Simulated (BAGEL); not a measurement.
# CH8BNSi (SMILES BN(C)[SiH3]) at HF/3-21G (density fitting with cc-pvqz-jkfit)

Aim: the vertical singlet–triplet gap of CH8BNSi at HF/3-21G (density fitting with cc-pvqz-jkfit), from 2 runs. 

The results are computed with BAGEL 1.2.2.

2 further runs of the same task are left out: 2 set aside as unsound or not needed.

## 1. Starting point

CH8BNSi: 12 atoms, total charge 0, spin state singlet. As SMILES, `BN(C)[SiH3]`. The coordinates come from a PBE0-D4/def2-TZVP relaxation.

Bond lengths: B1–N2 1.396 Å, N2–C3 1.458 Å, N2–Si4 1.751 Å, B1–H5 1.197 Å, B1–H6 1.200 Å, C3–H7 1.090 Å, C3–H8 1.095 Å, C3–H9 1.095 Å, Si4–H10 1.488 Å, Si4–H11 1.479 Å, Si4–H12 1.488 Å. Some angles: B1–N2–C3 121.9°, B1–N2–Si4 122.4°, C3–N2–Si4 115.8°, N2–B1–H5 119.3°, N2–B1–H6 119.3°, N2–C3–H7 109.8°, N2–C3–H8 111.1°, N2–C3–H9 111.1°, N2–Si4–H10 109.3°, N2–Si4–H11 109.3°.

## 2. A single-point energy at HF/3-21G (density fitting with cc-pvqz-jkfit)

File job.json:

```json
{ "bagel" : [

{
  "title" : "molecule",
  "basis" : "3-21g",
  "df_basis" : "cc-pvqz-jkfit",
  "angstrom" : "true",
  "geometry" : [
    { "atom" : "B", "xyz" : [       0.889800,       0.833600,       1.104200 ] },
    { "atom" : "N", "xyz" : [       0.070800,       0.136300,       0.215000 ] },
    { "atom" : "C", "xyz" : [      -1.362600,      -0.009500,       0.440600 ] },
    { "atom" : "Si", "xyz" : [       0.692900,      -0.617800,      -1.237300 ] },
    { "atom" : "H", "xyz" : [       2.061000,       0.924100,       0.872700 ] },
    { "atom" : "H", "xyz" : [       0.404800,       1.328800,       2.083400 ] },
    { "atom" : "H", "xyz" : [      -1.643400,       0.494400,       1.365400 ] },
    { "atom" : "H", "xyz" : [      -1.938000,       0.428000,      -0.381600 ] },
    { "atom" : "H", "xyz" : [      -1.644100,      -1.064500,       0.520900 ] },
    { "atom" : "H", "xyz" : [       0.397600,      -2.076100,      -1.200500 ] },
    { "atom" : "H", "xyz" : [       2.150200,      -0.383200,      -1.324900 ] },
    { "atom" : "H", "xyz" : [      -0.002200,      -0.049200,      -2.424100 ] }
  ]
},

{ "title" : "hf" },

{ "title" : "print", "file" : "orbitals.molden", "orbitals" : "true" }

]}
```

The run is started by

```console
$ BAGEL_NUM_THREADS=1 BAGEL job.json > job.out
```

Log:

```text
* using 1 threads per process

  ===============================================================
  ===============================================================

  *** Geometry ***

  { "atom" : "B", "xyz" : [      1.681478,      1.575276,      2.086636 ] },
  { "atom" : "N", "xyz" : [      0.133793,      0.257570,      0.406291 ] },
  { "atom" : "C", "xyz" : [     -2.574941,     -0.017952,      0.832613 ] },
  { "atom" : "Si", "xyz" : [      1.309391,     -1.167473,     -2.338158 ] },
  { "atom" : "H", "xyz" : [      3.894726,      1.746296,      1.649164 ] },
  { "atom" : "H", "xyz" : [      0.764961,      2.511068,      3.937055 ] },
  { "atom" : "H", "xyz" : [     -3.105576,      0.934281,      2.580232 ] },
  { "atom" : "H", "xyz" : [     -3.662289,      0.808803,     -0.721119 ] },
  { "atom" : "H", "xyz" : [     -3.106899,     -2.011613,      0.984358 ] },
  { "atom" : "H", "xyz" : [      0.751355,     -3.923260,     -2.268616 ] },
  { "atom" : "H", "xyz" : [      4.063289,     -0.724143,     -2.503698 ] },
  { "atom" : "H", "xyz" : [     -0.004157,     -0.092975,     -4.580885 ] },

  Number of auxiliary basis functions:      874

  Since a DF basis is specified, we compute 2- and 3-index integrals:
    o Being stored without compression. Storage requirement is 0.022 GB

  Number of basis functions:       56
  Number of electrons      :       40

    * METHOD: MOLECULE                             1.05

  *** RHF ***

  === Nuclear Repulsion ===
   161.2137846721

      * DIIS with orbital gradients will be used.

  === RHF iteration (3-21g) ===
      0       -408.33342128          0.01767647           0.11
      1       -408.39995955          0.00922027           0.10
      2       -408.41785595          0.00199271           0.10
      3       -408.41896961          0.00016653           0.12
      4       -408.41898178          0.00004320           0.12
      5       -408.41898258          0.00000874           0.10
      6       -408.41898262          0.00000254           0.13
      7       -408.41898262          0.00000069           0.10
      8       -408.41898262          0.00000016           0.10
      9       -408.41898262          0.00000006           0.10
     10       -408.41898262          0.00000003           0.10
     11       -408.41898262          0.00000001           0.10
    * SCF iteration converged.

    * Permanent dipole moment:
           (    0.483722,     0.252874,     0.261609) a.u.

    * METHOD: HF                                   1.59

    * METHOD: PRINT                                0.01

  ===============================================================
```

Wall time 2.9 s (1 thread of Intel Xeon Platinum 8259CL at 2.50GHz (Skylake/Cascade Lake), shared host); peak memory 0.13 GiB.

## 3. The triplet at the same level

File input.json:

```json
{ "bagel": [

{
  "title": "molecule",
  "basis": "3-21g",
  "df_basis": "cc-pvqz-jkfit",
  "angstrom": true,
  "geometry": [
    { "atom": "B", "xyz": [    0.889800,    0.833600,    1.104200 ] },
    { "atom": "N", "xyz": [    0.070800,    0.136300,    0.215000 ] },
    { "atom": "C", "xyz": [   -1.362600,   -0.009500,    0.440600 ] },
    { "atom": "Si", "xyz": [    0.692900,   -0.617800,   -1.237300 ] },
    { "atom": "H", "xyz": [    2.061000,    0.924100,    0.872700 ] },
    { "atom": "H", "xyz": [    0.404800,    1.328800,    2.083400 ] },
    { "atom": "H", "xyz": [   -1.643400,    0.494400,    1.365400 ] },
    { "atom": "H", "xyz": [   -1.938000,    0.428000,   -0.381600 ] },
    { "atom": "H", "xyz": [   -1.644100,   -1.064500,    0.520900 ] },
    { "atom": "H", "xyz": [    0.397600,   -2.076100,   -1.200500 ] },
    { "atom": "H", "xyz": [    2.150200,   -0.383200,   -1.324900 ] },
    { "atom": "H", "xyz": [   -0.002200,   -0.049200,   -2.424100 ] }
  ]
},
{ "title": "uhf", "nopen": 2 },
{ "title": "print", "file": "orbitals.molden", "orbitals": true }

]}
```

The run is started by

```console
$ BAGEL_NUM_THREADS=1 BAGEL input.json > input.out
```

Log:

```text
* using 1 threads per process

  ===============================================================
  ===============================================================

  *** Geometry ***

  { "atom" : "B", "xyz" : [      1.681478,      1.575276,      2.086636 ] },
  { "atom" : "N", "xyz" : [      0.133793,      0.257570,      0.406291 ] },
  { "atom" : "C", "xyz" : [     -2.574941,     -0.017952,      0.832613 ] },
  { "atom" : "Si", "xyz" : [      1.309391,     -1.167473,     -2.338158 ] },
  { "atom" : "H", "xyz" : [      3.894726,      1.746296,      1.649164 ] },
  { "atom" : "H", "xyz" : [      0.764961,      2.511068,      3.937055 ] },
  { "atom" : "H", "xyz" : [     -3.105576,      0.934281,      2.580232 ] },
  { "atom" : "H", "xyz" : [     -3.662289,      0.808803,     -0.721119 ] },
  { "atom" : "H", "xyz" : [     -3.106899,     -2.011613,      0.984358 ] },
  { "atom" : "H", "xyz" : [      0.751355,     -3.923260,     -2.268616 ] },
  { "atom" : "H", "xyz" : [      4.063289,     -0.724143,     -2.503698 ] },
  { "atom" : "H", "xyz" : [     -0.004157,     -0.092975,     -4.580885 ] },

  Number of auxiliary basis functions:      874

  Since a DF basis is specified, we compute 2- and 3-index integrals:
    o Being stored without compression. Storage requirement is 0.022 GB

  Number of basis functions:       56
  Number of electrons      :       40

    * METHOD: MOLECULE                             1.03

  *** Open-shell HF ***

  === Nuclear Repulsion ===
   161.2137846721

      * DIIS with orbital gradients will be used.

  === UHF iteration (3-21g) ===
      0       -408.03567723          0.03655697           0.23
      1       -408.17243860          0.02006725           0.21
      2       -408.20762254          0.01088850           0.22
      3       -408.21732014          0.00277557           0.22
      4       -408.22013713          0.00059905           0.21
      5       -408.22030466          0.00016724           0.21
      6       -408.22036075          0.00004523           0.21
      7       -408.22037888          0.00001666           0.21
      8       -408.22038445          0.00001212           0.22
      9       -408.22038847          0.00000674           0.24
     10       -408.22038921          0.00000220           0.25
     11       -408.22038922          0.00000083           0.23
     12       -408.22038923          0.00000029           0.25
     13       -408.22038923          0.00000013           0.25
     14       -408.22038923          0.00000003           0.26
     15       -408.22038923          0.00000001           0.24
     16       -408.22038923          0.00000000           0.22
    * SCF iteration converged.

    * S^2 (UHF) is 2.0238

    * Permanent dipole moment:
           (    1.613158,     1.292318,     1.616360) a.u.

    * METHOD: UHF                                  4.17

    * METHOD: PRINT                                0.01

  ===============================================================
```

It took 5.7 s on 1 thread of Intel Xeon Platinum 8259CL at 2.50GHz (Skylake/Cascade Lake), shared host; peak memory 0.13 GiB.

## 4. What came out

Level: HF/3-21G (density fitting with cc-pvqz-jkfit).

| quantity | value |
| --- | --- |
| singlet: total energy | -408.41898 Eh |
| singlet: dipole moment | 1.54 D |
| singlet: HOMO energy | -10.81 eV |
| singlet: LUMO energy | 4.34 eV |
| singlet: HOMO–LUMO gap | 15.14 eV |
| triplet: total energy | -408.22039 Eh |
| triplet: dipole moment | 6.67 D |
| triplet: ⟨S²⟩ | 2.024 |
| vertical energy of the triplet above the singlet | 5.404 eV |

**Reading.** At this shape the triplet lies 5.40 eV (521 kJ/mol) above the singlet.
